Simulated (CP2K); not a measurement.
# IPEA1-xTB run of GeNH3O (SMILES [NH2][Ge][OH])

What is the energy difference between two shapes of GeNH3O at IPEA1-xTB? 

Program for the calculation: CP2K 2026.2.

3 further runs of the same task are left out: 1 that didn't finish, 2 set aside as unsound or not needed.

### 1 The molecule

GeNH3O: 6 atoms, total charge 0, spin state singlet. As SMILES, `[NH2][Ge][OH]`. The shape comes from GFN2-xTB, which is rough for such elements, and wasn't checked as a minimum. This is one conformer, not always the lowest.

Bond lengths: N1–Ge2 1.833 Å, Ge2–O3 1.773 Å, N1–H4 1.008 Å, N1–H5 1.010 Å, O3–H6 0.954 Å. Angles: N1–Ge2–O3 98.9°, Ge2–N1–H4 123.0°, Ge2–N1–H5 127.8°, Ge2–O3–H6 124.1°, H4–N1–H5 109.1°.

### 2 The energy at IPEA1-xTB

The input, mol.inp:

```
&GLOBAL
  PROJECT_NAME mol
  RUN_TYPE ENERGY
  PRINT_LEVEL MEDIUM
&END GLOBAL

&FORCE_EVAL
  METHOD QUICKSTEP
  &DFT
    CHARGE 0
    MULTIPLICITY 1
    &QS
      METHOD XTB
      EPS_DEFAULT 1.0E-10
      &XTB
        GFN_TYPE TBLITE
        &TBLITE
          METHOD IPEA1
        &END TBLITE
        CHECK_ATOMIC_CHARGES F
      &END XTB
    &END QS
    &POISSON
      PERIODIC NONE
      POISSON_SOLVER ANALYTIC
    &END POISSON
    &SCF
      SCF_GUESS ATOMIC
      EPS_SCF 1.0E-07
      MAX_SCF 150
      ADDED_MOS 8
      &DIAGONALIZATION
        ALGORITHM STANDARD
      &END DIAGONALIZATION
      &MIXING
        METHOD DIRECT_P_MIXING
        ALPHA 0.4
      &END MIXING
    &END SCF
    &PRINT
      &MOMENTS
        PERIODIC F
        REFERENCE COM
        MAX_MOMENT 1
      &END MOMENTS
      &MO ON
        ENERGIES T
        OCCUPATION_NUMBERS T
        NDIGITS 6
        &EACH
          QS_SCF 0
        &END EACH
        ADD_LAST NUMERIC
      &END MO
      &HIRSHFELD OFF
      &END HIRSHFELD
    &END PRINT
  &END DFT
  &SUBSYS
    &CELL
      ABC [angstrom] 11 10.1 10.5
      PERIODIC NONE
    &END CELL
    &COORD
      N     -0.796200     0.047590    -0.563190
      Ge     0.565410    -1.155820    -0.322690
      O      1.481050    -0.287460     0.922730
      H     -1.542260    -0.092830    -1.226380
      H     -0.922260     0.939740    -0.106870
      H      1.214260     0.548780     1.296400
    &END COORD
    &TOPOLOGY
      &CENTER_COORDINATES
      &END CENTER_COORDINATES
    &END TOPOLOGY
  &END SUBSYS
&END FORCE_EVAL
```

Started as:

```console
$ OMP_NUM_THREADS=1 cp2k.psmp -i mol.inp -o mol.out
```

What it wrote:

```text
CP2K| version string:                                       CP2K version 2026.2
 CP2K| Input file name                                                   mol.inp

 GLOBAL| Basis set file name                                           BASIS_SET
 GLOBAL| Potential file name                                           POTENTIAL
 GLOBAL| Coordinate file name                                      __STD_INPUT__
 GLOBAL| Method name                                                        CP2K
 GLOBAL| Project name                                                        mol
 GLOBAL| Run type                                                         ENERGY
 GLOBAL| FFT library                                                       FFTW3
 GLOBAL| Diagonalization library                                       ScaLAPACK
 GLOBAL| Global print level                                               MEDIUM
 GLOBAL| Total number of message passing processes                             1
 GLOBAL| Number of threads for this process                                    1
 GLOBAL| CPU model name           Intel(R) Xeon(R) Platinum 8259CL CPU @ 2.50GHz

 CELL| Volume [angstrom^3]:                                          1166.550000
 CELL| Vector a [angstrom]:      11.000     0.000     0.000   |a| =    11.000000
 CELL| Vector b [angstrom]:       0.000    10.100     0.000   |b| =    10.100000
 CELL| Vector c [angstrom]:       0.000     0.000    10.500   |c| =    10.500000
 CELL| Angle (b,c), alpha [degree]:                                    90.000000
 CELL| Angle (a,c), beta  [degree]:                                    90.000000
 CELL| Angle (a,b), gamma [degree]:                                    90.000000
 CELL| Numerically orthorhombic:                                             YES
 CELL| Periodicity                                                          NONE

 GENERATE|  Preliminary Number of Bonds generated:                             0
 GENERATE|  Achieved consistency in connectivity generation.

                  #####   #####        #     #   #     #       #
                 #     # #     #      #    ##### #     #   # #####  ####
                 #     # #           #       #   ###   #       #   #    #
                 #     #  #####     #        #   #  #  #   #   #   ######
                 #   # #       #   #         #   #   # #   #   #   #
                 #    #  #     #  #          #   #  #  # # #   #    #   #
                  #### #  #####  #           #   ###   ##  #   #     ###

                                   IPEA1-xTB
                                 Version 0.0

 xTB| Parameter file                                             xTB1_parameters
 xTB| Basis expansion STO-NG                                                   6
 xTB| Basis expansion STO-NG for Hydrogen                                      4
 xTB| Repulsive pair potential accuracy                               0.1000E-09
 xTB| Repulsive enhancement factor                                      0.000000
 xTB| Halogen interaction potential                                            T
 xTB| Halogen interaction potential cutoff radius                         20.000
 xTB| Nonbonded interactions                                                   F
 xTB| vdW potential type:                                              DFTD3(BJ)
 xTB| D3 Dispersion: Parameter                                         dftd3.dat
 xTB| Huckel constants ks kp kd                        1.850     2.250     2.000
 xTB| Huckel constants ksp k2sh                                  2.080     2.850
 xTB| Mataga-Nishimoto exponent                                            2.000
 xTB| Repulsion potential exponent                                         1.500
 xTB| Coordination number scaling kcn(s) kcn(p) kc     0.006    -0.003    -0.005
 xTB| Electronegativity scaling                                           -0.007
 xTB| Halogen potential scaling kxr kx2                          1.300     0.440
 xTB| SCC mixer:                                                       AUTO
 xTB| tblite accuracy:                                                 1.000E+00
 xTB| tblite SCC mixer damping:                                            0.400
 xTB| tblite SCC mixer iterations:                                           250
 xTB| tblite SCC mixer memory:                                               250
 xTB| tblite SCC mixer solver:                                         GVD
 xTB| tblite SCC mixer omega0:                                         1.000E-02
 xTB| tblite SCC mixer min weight:                                     1.000E+00
 xTB| tblite SCC mixer max weight:                                     1.000E+05
 xTB| tblite SCC mixer weight factor:                                  1.000E-02

 ATOMIC KIND INFORMATION

  1. Atomic kind: N                                     Number of atoms:       1

     Orbital Basis Set                                                 N _STO-9G

       Number of orbital shell sets:                                           3
       Number of orbital shells:                                               3
       Number of primitive Cartesian functions:                               21
       Number of Cartesian basis functions:                                    5
       Number of spherical basis functions:                                    5
       Norm type:                                                              3

     AE Potential information for                                       Nitrogen
       Gaussian exponent of the core charge distribution:               3.555556
       Electronic configuration (s p d ...):                       2   3   0   0

[... 103 lines left out ...]
 POISSON| Solver                                                        ANALYTIC
 POISSON| Periodicity                                                       NONE

 Extrapolation method: initial_guess

 Number of electrons:                                                         18
 Number of occupied orbitals:                                                  9
 Number of molecular orbitals:                                                25

 Number of orbital functions:                                                 25
 Number of independent orbital functions:                                     25

 SCF WAVEFUNCTION OPTIMIZATION

  Step     Update method      Time    Convergence         Total energy    Change
  ------------------------------------------------------------------------------
     1 TBLite/Diag 0.40E+00    0.0     1.17288653       -13.0659556360 -1.31E+01
     2 TBLite/Diag 0.40E+00    0.0     1.97432758        -5.3993264779  7.67E+00
     3 TBLite/Diag 0.40E+00    0.0     1.11481906       -10.0703067976 -4.67E+00
     4 TBLite/Diag 0.40E+00    0.0     0.86784166       -12.1652333540 -2.09E+00
     5 TBLite/Diag 0.40E+00    0.0     0.10379586       -12.2487329438 -8.35E-02
     6 TBLite/Diag 0.40E+00    0.0     0.02475918       -12.2440512029  4.68E-03
     7 TBLite/Diag 0.40E+00    0.0     0.32790128       -12.1956057178  4.84E-02
     8 TBLite/Diag 0.40E+00    0.0     0.17962331       -12.4024680966 -2.07E-01
     9 TBLite/Diag 0.40E+00    0.0     0.02491123       -12.4081447295 -5.68E-03
    10 TBLite/Diag 0.40E+00    0.0     0.01614069       -12.4087888998 -6.44E-04
    11 TBLite/Diag 0.40E+00    0.0     0.00499968       -12.4075830445  1.21E-03
    12 TBLite/Diag 0.40E+00    0.0     0.00977230       -12.4093648597 -1.78E-03
    13 TBLite/Diag 0.40E+00    0.0     0.01387772       -12.4106838690 -1.32E-03
    14 TBLite/Diag 0.40E+00    0.0     0.00051690       -12.4106872582 -3.39E-06
    15 TBLite/Diag 0.40E+00    0.0     0.00122531       -12.4106884520 -1.19E-06
    16 TBLite/Diag 0.40E+00    0.0     0.00048416       -12.4106899223 -1.47E-06
    17 TBLite/Diag 0.40E+00    0.0     0.00001333       -12.4106899231 -8.01E-10
    18 TBLite/Diag 0.40E+00    0.0     0.00002999       -12.4106899326 -9.48E-09
    19 TBLite/Diag 0.40E+00    0.0     0.00000479       -12.4106899328 -2.13E-10
    20 TBLite/Diag 0.40E+00    0.0     0.00000454       -12.4106899329 -1.07E-10
    21 TBLite/Diag 0.40E+00    0.0     0.00000026       -12.4106899329 -3.84E-13
    22 TBLite/Diag 0.40E+00    0.0     2.2318E-09       -12.4106899329 -1.07E-14

  *** SCF run converged in    22 steps ***

  Core Hamiltonian energy:                                    -12.55089274510665
  Repulsive potential energy:                                   0.10041342533383
  Electrostatic energy:                                         0.04111297214661
  Self-consistent dispersion energy:                            0.00000000000000
  Non-self consistent dispersion energy:                       -0.00132358530648
  Correction for halogen bonding:                               0.00000000000000
  Electronic entropic energy:                                  -0.00000000000000
  Fermi energy:                                                -0.29649858911336

  Total energy:                                               -12.41068993293268
  Total energy (extrapolated to T->0):                        -12.41068993293268

 MULLIKEN POPULATION ANALYSIS

  # Atom   Element   Kind        Atomic population                    Net charge
       1     N          1                 5.323944                     -0.323944
       2     Ge         2                 3.955055                      0.044945
       3     O          3                 6.323864                     -0.323864
       4     H          4                 0.818821                      0.181179
       5     H          4                 0.805999                      0.194001
       6     H          4                 0.772317                      0.227683
 # Total charge                          18.000000                     -0.000000

 TB_DIPOLE| Dipole type                                             non-periodic
 TB_DIPOLE| Ref. Point [Bohr]      11.38760810       8.20065352       9.55799281
 TB_DIPOLE| Moment [a.u.]          -0.71469659       0.59748017      -0.14864536
 TB_DIPOLE| Moment [Debye]         -1.81657737       1.51864297      -0.37781878
 TB_DIPOLE| Derivative [a.u.]       0.00000000       0.00000000       0.00000000

 MO| EIGENVALUES AND OCCUPATION NUMBERS
 MO|
 MO|  Index      Eigenvalue [a.u.]        Eigenvalue [eV]             Occupation
 MO|      1              -0.943906             -25.684991               2.000000
 MO|      2              -0.902669             -24.562865               2.000000
 MO|      3              -0.642012             -17.470032               2.000000
[... 21 lines of this table left out ...]
 MO|     25               8.748109             238.048147               0.000000
 MO| Sum:                                                              18.000000
 MO| E(Fermi):           -0.296499 a.u.         -8.068137 eV
 MO| Band gap:            0.177569 a.u.          4.831894 eV

 ENERGY| Total FORCE_EVAL ( QS ) energy [hartree]            -12.410689932932680

 MEMORY| Estimated peak process memory [MiB]                                 192

 -------------------------------------------------------------------------------
 ----                             MULTIGRID INFO                            ----
 -------------------------------------------------------------------------------
 total grid count     :          4830              cutoff [a.u.]            1.00

 -------------------------------------------------------------------------------
 -                                                                             -
 -                                T I M I N G                                  -
 -                                                                             -
 -------------------------------------------------------------------------------
 SUBROUTINE                       CALLS  ASD         SELF TIME        TOTAL TIME
                                MAXIMUM       AVERAGE  MAXIMUM  AVERAGE  MAXIMUM
 CP2K                                 1  1.0    0.005    0.005    0.077    0.077
 qs_energies                          1  2.0    0.000    0.000    0.062    0.062
 scf_env_do_scf                       1  3.0    0.000    0.000    0.058    0.058
 scf_env_do_scf_inner_loop           22  4.0    0.003    0.003    0.058    0.058
 qs_scf_new_mos                      22  5.0    0.000    0.000    0.049    0.049
 calculate_dm_sparse                 23  6.0    0.000    0.000    0.025    0.025
 cp_dbcsr_plus_fm_fm_t               23  7.0    0.000    0.000    0.025    0.025
 dbcsr_multiply_generic              23  8.0    0.001    0.001    0.018    0.018
 copy_dbcsr_to_fm                    45  6.4    0.001    0.001    0.012    0.012
 dbcsr_complete_redistribute         91  8.2    0.004    0.004    0.010    0.010
 make_m2s                            46  9.0    0.001    0.001    0.010    0.010
 eigensolver                         23  6.0    0.001    0.001    0.009    0.009
 qs_diis_b_step                      21  6.0    0.000    0.000    0.008    0.008
 qs_init_subsys                       1  2.0    0.003    0.003    0.008    0.008
 cp_fm_syevd                         23  7.0    0.000    0.000    0.007    0.007
 -------------------------------------------------------------------------------

 -------------------------------------------------------------------------------
```

Wall time 1.1 s (1 thread of Intel Xeon Platinum 8259CL at 2.50GHz (Skylake/Cascade Lake), shared host); peak memory 0.19 GiB.

(Part 1 of 2 ends here.)
